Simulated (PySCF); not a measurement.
# [ClFMn(mu-F)2VCl(H2O)]+: magnetic exchange, part 2 of 2

PySCF 2.14.0. Atoms count from 0. The steps go on from the part before.

## Step 4: Magnetic exchange: wB97X/def2-SVP H:def2-SV(P)

The job: settings as JSON, then the geometry in Å.

```
{"job": {"kind": "bs", "xc": "wB97X", "basis": {"default": "def2-SVP", "H": "def2-SV(P)"}, "grid": 1}, "charge": 1, "high_spin_multiplicity": 7, "spin_sites": [[[0], 4], [[1], 2]]}
Mn    -1.891300     0.030800    -0.381500
V      0.889700     0.030800    -0.381500
F     -0.497300     1.300500    -0.381500
F     -0.497300    -1.238900    -0.381500
Cl    -3.469300    -1.594000    -0.381500
F     -3.169700     1.347200    -0.381500
Cl     2.148600     0.030800    -2.258400
O      1.942500     0.030800     1.188200
H      2.678700     0.620400     1.406900
H      1.865500    -0.558700     1.952300
```

Level: wB97X/def2-SVP H:def2-SV(P) high-spin and broken-symmetry single points, gas phase.

What it wrote:

```text
high-spin state, multiplicity 7
final grid: 53672 points
cycle   1  E = -3390.3793793535  dE = -3.424e-03  |g| = 6.192e-02  |ddm| = 1.449e-01
cycle   2  E = -3390.3772330731  dE =  2.146e-03  |g| = 9.257e-02  |ddm| = 1.339e-01
cycle   3  E = -3390.3813431770  dE = -4.110e-03  |g| = 1.603e-02  |ddm| = 8.164e-02
cycle   4  E = -3390.3814506796  dE = -1.075e-04  |g| = 6.127e-03  |ddm| = 1.292e-02
cycle   5  E = -3390.3815055754  dE = -5.490e-05  |g| = 3.187e-03  |ddm| = 1.344e-02
cycle   6  E = -3390.3815237075  dE = -1.813e-05  |g| = 2.009e-03  |ddm| = 6.209e-03
cycle   7  E = -3390.3815416841  dE = -1.798e-05  |g| = 1.354e-03  |ddm| = 8.167e-03
cycle   8  E = -3390.3815566620  dE = -1.498e-05  |g| = 7.232e-04  |ddm| = 1.206e-02
cycle   9  E = -3390.3815595270  dE = -2.865e-06  |g| = 4.680e-04  |ddm| = 4.864e-03
cycle  10  E = -3390.3815602717  dE = -7.448e-07  |g| = 2.768e-04  |ddm| = 2.140e-03
cycle  11  E = -3390.3815608002  dE = -5.285e-07  |g| = 1.420e-04  |ddm| = 2.436e-03
cycle  12  E = -3390.3815608719  dE = -7.169e-08  |g| = 1.148e-04  |ddm| = 4.943e-04
cycle  13  E = -3390.3815609293  dE = -5.744e-08  |g| = 8.295e-05  |ddm| = 5.391e-04
cycle  14  E = -3390.3815609623  dE = -3.297e-08  |g| = 6.936e-05  |ddm| = 3.539e-04
cycle  15  E = -3390.3815610001  dE = -3.782e-08  |g| = 5.118e-05  |ddm| = 5.330e-04
cycle  16  E = -3390.3815610176  dE = -1.752e-08  |g| = 4.177e-05  |ddm| = 3.002e-04
cycle  17  E = -3390.3815610349  dE = -1.723e-08  |g| = 3.083e-05  |ddm| = 3.996e-04
cycle  18  E = -3390.3815610465  dE = -1.165e-08  |g| = 2.327e-05  |ddm| = 3.571e-04
cycle  19  E = -3390.3815610523  dE = -5.746e-09  |g| = 1.948e-05  |ddm| = 2.177e-04
converged SCF energy = -3390.3815610523

broken-symmetry state, M_S = 1, start: spins of the second site flipped
final grid: 53672 points
cycle   1  E = -3390.3764250836  dE = -6.345e-03  |g| = 4.141e-02  |ddm| = 1.170e-01
cycle   2  E = -3390.3774260932  dE = -1.001e-03  |g| = 6.309e-02  |ddm| = 9.001e-02
cycle   3  E = -3390.3793866249  dE = -1.961e-03  |g| = 1.741e-02  |ddm| = 4.893e-02
cycle   4  E = -3390.3808728972  dE = -1.486e-03  |g| = 1.349e-02  |ddm| = 7.708e-02
cycle   5  E = -3390.3813560549  dE = -4.832e-04  |g| = 8.364e-03  |ddm| = 3.788e-02
cycle   6  E = -3390.3817745024  dE = -4.184e-04  |g| = 3.886e-03  |ddm| = 5.709e-02
cycle   7  E = -3390.3818602039  dE = -8.570e-05  |g| = 3.037e-03  |ddm| = 2.162e-02
cycle   8  E = -3390.3819049194  dE = -4.472e-05  |g| = 1.260e-03  |ddm| = 1.865e-02
cycle   9  E = -3390.3819192602  dE = -1.434e-05  |g| = 7.869e-04  |ddm| = 1.216e-02
cycle  10  E = -3390.3819216536  dE = -2.393e-06  |g| = 5.281e-04  |ddm| = 3.894e-03
cycle  11  E = -3390.3819227696  dE = -1.116e-06  |g| = 3.788e-04  |ddm| = 2.755e-03
cycle  12  E = -3390.3819231564  dE = -3.868e-07  |g| = 2.094e-04  |ddm| = 1.346e-03
cycle  13  E = -3390.3819234199  dE = -2.635e-07  |g| = 1.006e-04  |ddm| = 1.705e-03
cycle  14  E = -3390.3819234961  dE = -7.620e-08  |g| = 5.675e-05  |ddm| = 8.203e-04
cycle  15  E = -3390.3819235154  dE = -1.922e-08  |g| = 4.659e-05  |ddm| = 3.359e-04
cycle  16  E = -3390.3819235250  dE = -9.592e-09  |g| = 3.454e-05  |ddm| = 2.155e-04
converged SCF energy = -3390.3819235250

<S^2> high spin = 12.1619, broken symmetry = 4.1565
E(HS) - E(BS) = 79.55 cm-1
J_noodleman = -9.94 cm-1
J_unprojected = -7.96 cm-1
J_yamaguchi = -9.94 cm-1
```

It took 55 s on 1 thread of Intel Xeon Platinum 8375C at 2.90GHz, shared host; peak memory 0.69 GiB.

The high-spin determinant is itself spin-contaminated (⟨S²⟩ 12.16 against 12.00), which the projection doesn't allow for.

In short:

```
                     quantity          value
                J (Yamaguchi)       -10 cm⁻¹
low less high spin, projected  -0.3 kcal/mol
```

## Step 5: Magnetic exchange: B3LYP/def2-SVP H:def2-SV(P) in dimethylsulfoxide

Settings changed since step 4:

```diff
@@ -1,2 +1,2 @@
-{"job": {"kind": "bs", "xc": "wB97X", "basis": {"default": "def2-SVP", "H": "def2-SV(P)"}, "grid": 1}, "charge": 1, "high_spin_multiplicity": 7, "spin_sites": [[[0], 4], [[1], 2]]}
+{"job": {"kind": "bs", "xc": "B3LYP", "basis": {"default": "def2-SVP", "H": "def2-SV(P)"}, "grid": 1, "solvent": "dimethylsulfoxide"}, "charge": 1, "high_spin_multiplicity": 7, "spin_sites": [[[0], 4], [[1], 2]]}
 Mn    -1.891300     0.030800    -0.381500
```

With the program's defaults for keys left out, this is: B3LYP/def2-SVP H:def2-SV(P) high-spin and broken-symmetry single points, IEF-PCM dimethylsulfoxide.

What it wrote:

```text
high-spin state, multiplicity 7
final grid: 53672 points
cycle   1  E = -3380.4641655448  dE =  8.919e+00  |g| = 3.108e+00  |ddm| = 3.360e+00
cycle   2  E = -3322.8678687122  dE =  5.760e+01  |g| = 8.634e+00  |ddm| = 1.416e+01
cycle   3  E = -3371.5925700474  dE = -4.872e+01  |g| = 5.067e+00  |ddm| = 1.100e+01
cycle   4  E = -3375.6396502699  dE = -4.047e+00  |g| = 4.542e+00  |ddm| = 3.702e+00
cycle   5  E = -3380.7188999872  dE = -5.079e+00  |g| = 4.350e+00  |ddm| = 3.376e+00
cycle   6  E = -3379.7382765815  dE =  9.806e-01  |g| = 4.293e+00  |ddm| = 1.671e+00
cycle   7  E = -3379.8891034764  dE = -1.508e-01  |g| = 4.274e+00  |ddm| = 1.185e-01
cycle   8  E = -3379.9410768632  dE = -5.197e-02  |g| = 4.267e+00  |ddm| = 1.304e-01
cycle   9  E = -3380.0071243011  dE = -6.605e-02  |g| = 4.257e+00  |ddm| = 1.006e-01
cycle  10  E = -3271.7072165638  dE =  1.083e+02  |g| = 7.866e+00  |ddm| = 1.064e+01
[... 15 cycles left out ...]
cycle  26  E = -3374.1081070996  dE = -2.511e+00  |g| = 5.359e+00  |ddm| = 9.638e-01
cycle  27  E = -3375.8612529319  dE = -1.753e+00  |g| = 5.232e+00  |ddm| = 1.046e+00
cycle  28  E = -3371.6956009504  dE =  4.166e+00  |g| = 5.482e+00  |ddm| = 1.112e+00
cycle  29  E = -3380.2090688404  dE = -8.513e+00  |g| = 4.721e+00  |ddm| = 4.450e+00
cycle  30  E = -3375.2070104754  dE =  5.002e+00  |g| = 4.599e+00  |ddm| = 1.293e+01
cycle  31  E = -3378.8060636332  dE = -3.599e+00  |g| = 4.355e+00  |ddm| = 1.285e+01
cycle  32  E = -3390.0462894782  dE = -1.124e+01  |g| = 9.290e-01  |ddm| = 2.752e+00
cycle  33  E = -3380.6649283273  dE =  9.381e+00  |g| = 4.150e+00  |ddm| = 2.967e+00
cycle  34  E = -3388.1982994579  dE = -7.533e+00  |g| = 2.427e+00  |ddm| = 2.173e+00
cycle  35  E = -3390.2079872239  dE = -2.010e+00  |g| = 9.560e-01  |ddm| = 1.132e+00
SCF not converged, last energy = -3390.2079872239
restart with level shift 0.3
final grid: 53672 points
cycle   1  E = -3380.8959247197  dE =  8.487e+00  |g| = 2.968e+00  |ddm| = 3.141e+00
cycle   2  E = -3351.7116203274  dE =  2.918e+01  |g| = 7.092e+00  |ddm| = 9.698e+00
cycle   3  E = -3366.9375328210  dE = -1.523e+01  |g| = 5.355e+00  |ddm| = 4.264e+00
cycle   4  E = -3372.2309770763  dE = -5.293e+00  |g| = 4.927e+00  |ddm| = 1.980e+00
cycle   5  E = -3373.8316124700  dE = -1.601e+00  |g| = 4.708e+00  |ddm| = 8.367e-01
cycle   6  E = -3374.8621659203  dE = -1.031e+00  |g| = 4.606e+00  |ddm| = 6.625e-01
cycle   7  E = -3375.0137280197  dE = -1.516e-01  |g| = 4.586e+00  |ddm| = 3.602e-01
cycle   8  E = -3375.0944096162  dE = -8.068e-02  |g| = 4.580e+00  |ddm| = 2.271e-01
cycle   9  E = -3375.1737026523  dE = -7.929e-02  |g| = 4.580e+00  |ddm| = 1.703e-01
cycle  10  E = -3279.9491258481  dE =  9.522e+01  |g| = 7.650e+00  |ddm| = 1.023e+01
...
cycle  60  E = -3390.6768837020  dE = -1.732e-06  |g| = 4.874e-04  |ddm| = 2.997e-03
cycle  61  E = -3390.6768847168  dE = -1.015e-06  |g| = 3.989e-04  |ddm| = 2.174e-03
cycle  62  E = -3390.6768855930  dE = -8.761e-07  |g| = 3.761e-04  |ddm| = 2.528e-03
cycle  63  E = -3390.6768862964  dE = -7.034e-07  |g| = 3.519e-04  |ddm| = 2.391e-03
cycle  64  E = -3390.6768866862  dE = -3.899e-07  |g| = 2.692e-04  |ddm| = 1.620e-03
cycle  65  E = -3390.6768870109  dE = -3.246e-07  |g| = 2.326e-04  |ddm| = 1.610e-03
cycle  66  E = -3390.6768872155  dE = -2.046e-07  |g| = 1.793e-04  |ddm| = 1.287e-03
cycle  67  E = -3390.6768873057  dE = -9.027e-08  |g| = 1.396e-04  |ddm| = 7.513e-04
cycle  68  E = -3390.6768873729  dE = -6.721e-08  |g| = 1.052e-04  |ddm| = 6.474e-04
cycle  69  E = -3390.6768874196  dE = -4.666e-08  |g| = 7.453e-05  |ddm| = 5.335e-04
cycle  70  E = -3390.6768874446  dE = -2.497e-08  |g| = 5.056e-05  |ddm| = 3.590e-04
SCF not converged, last energy = -3390.6768874446

broken-symmetry state, M_S = 1, start: spins of the second site flipped
final grid: 53672 points
cycle   1  E = -3390.6751119291  dE = -7.345e-03  |g| = 4.335e-02  |ddm| = 1.788e-01
cycle   2  E = -3390.6699813861  dE =  5.131e-03  |g| = 1.234e-01  |ddm| = 1.342e-01
cycle   3  E = -3390.6771236776  dE = -7.142e-03  |g| = 1.133e-02  |ddm| = 9.870e-02
cycle   4  E = -3390.6774623186  dE = -3.386e-04  |g| = 1.237e-02  |ddm| = 4.854e-02
cycle   5  E = -3390.6775931351  dE = -1.308e-04  |g| = 3.829e-03  |ddm| = 2.202e-02
cycle   6  E = -3390.6776121728  dE = -1.904e-05  |g| = 3.194e-03  |ddm| = 1.277e-02
cycle   7  E = -3390.6776183831  dE = -6.210e-06  |g| = 8.765e-04  |ddm| = 4.328e-03
cycle   8  E = -3390.6776192514  dE = -8.683e-07  |g| = 6.102e-04  |ddm| = 2.455e-03
cycle   9  E = -3390.6776195657  dE = -3.143e-07  |g| = 2.217e-04  |ddm| = 1.278e-03
cycle  10  E = -3390.6776196281  dE = -6.242e-08  |g| = 6.755e-05  |ddm| = 5.272e-04
cycle  11  E = -3390.6776196540  dE = -2.593e-08  |g| = 4.679e-05  |ddm| = 4.248e-04
cycle  12  E = -3390.6776196678  dE = -1.376e-08  |g| = 4.108e-05  |ddm| = 2.967e-04
cycle  13  E = -3390.6776196797  dE = -1.194e-08  |g| = 2.516e-05  |ddm| = 3.414e-04
cycle  14  E = -3390.6776196854  dE = -5.721e-09  |g| = 1.996e-05  |ddm| = 2.280e-04
converged SCF energy = -3390.6776196854

<S^2> high spin = 12.0986, broken symmetry = 4.0881
E(HS) - E(BS) = 160.71 cm-1
J_noodleman = -20.09 cm-1
J_unprojected = -16.07 cm-1
J_yamaguchi = -20.06 cm-1
```

Run time: 2.5 min. Hardware: 1 thread of Intel Xeon Platinum 8375C at 2.90GHz, shared host; peak memory 0.68 GiB.

Diagnosis: the SCF of the high-spin state did not converge, so J is no result here.

## Step 6: Spin gaps side by side

J for H = −2J S1·S2; the gap is low spin less high spin (projected; unprojected where the broken-symmetry state collapsed; or NEVPT2):

```
step                                             level  geometry  J (cm⁻¹)  gap (kcal/mol)   time
   2                       B3LYP/def2-SVP H:def2-SV(P)       one       -16            -0.5  3 min
   3  CASSCF and SC-NEVPT2/def2-SVP H:def2-SV(P) (6,6)       one        -3            -0.1   25 s
   4                       wB97X/def2-SVP H:def2-SV(P)       one       -10            -0.3   55 s
```

CASSCF times leave out a start SCF that an earlier step had already made.

## Step 7: What came out

The summary covers parts 1 to 2.

| quantity | value |
| --- | --- |
| J (Yamaguchi) (step 2, B3LYP/def2-SVP H:def2-SV(P)) | -16 cm⁻¹ |
| low less high spin, projected (step 2, B3LYP/def2-SVP H:def2-SV(P)) | -0.5 kcal/mol |
| J | -16 (B3LYP/def2-SVP H:def2-SV(P)) to -3 cm⁻¹ (CASSCF and SC-NEVPT2/def2-SVP H:def2-SV(P) (6,6)) |
| runs | 1 failed, 0 ended on unsound input |

The levels with a meaningful J put the low-spin state lower (antiferromagnetic coupling), from -16 to -3 cm⁻¹. The functionals give up to 6 times the NEVPT2 value: they tend to spread the spin over bridges and ligands, while a small active space tends to give too little.
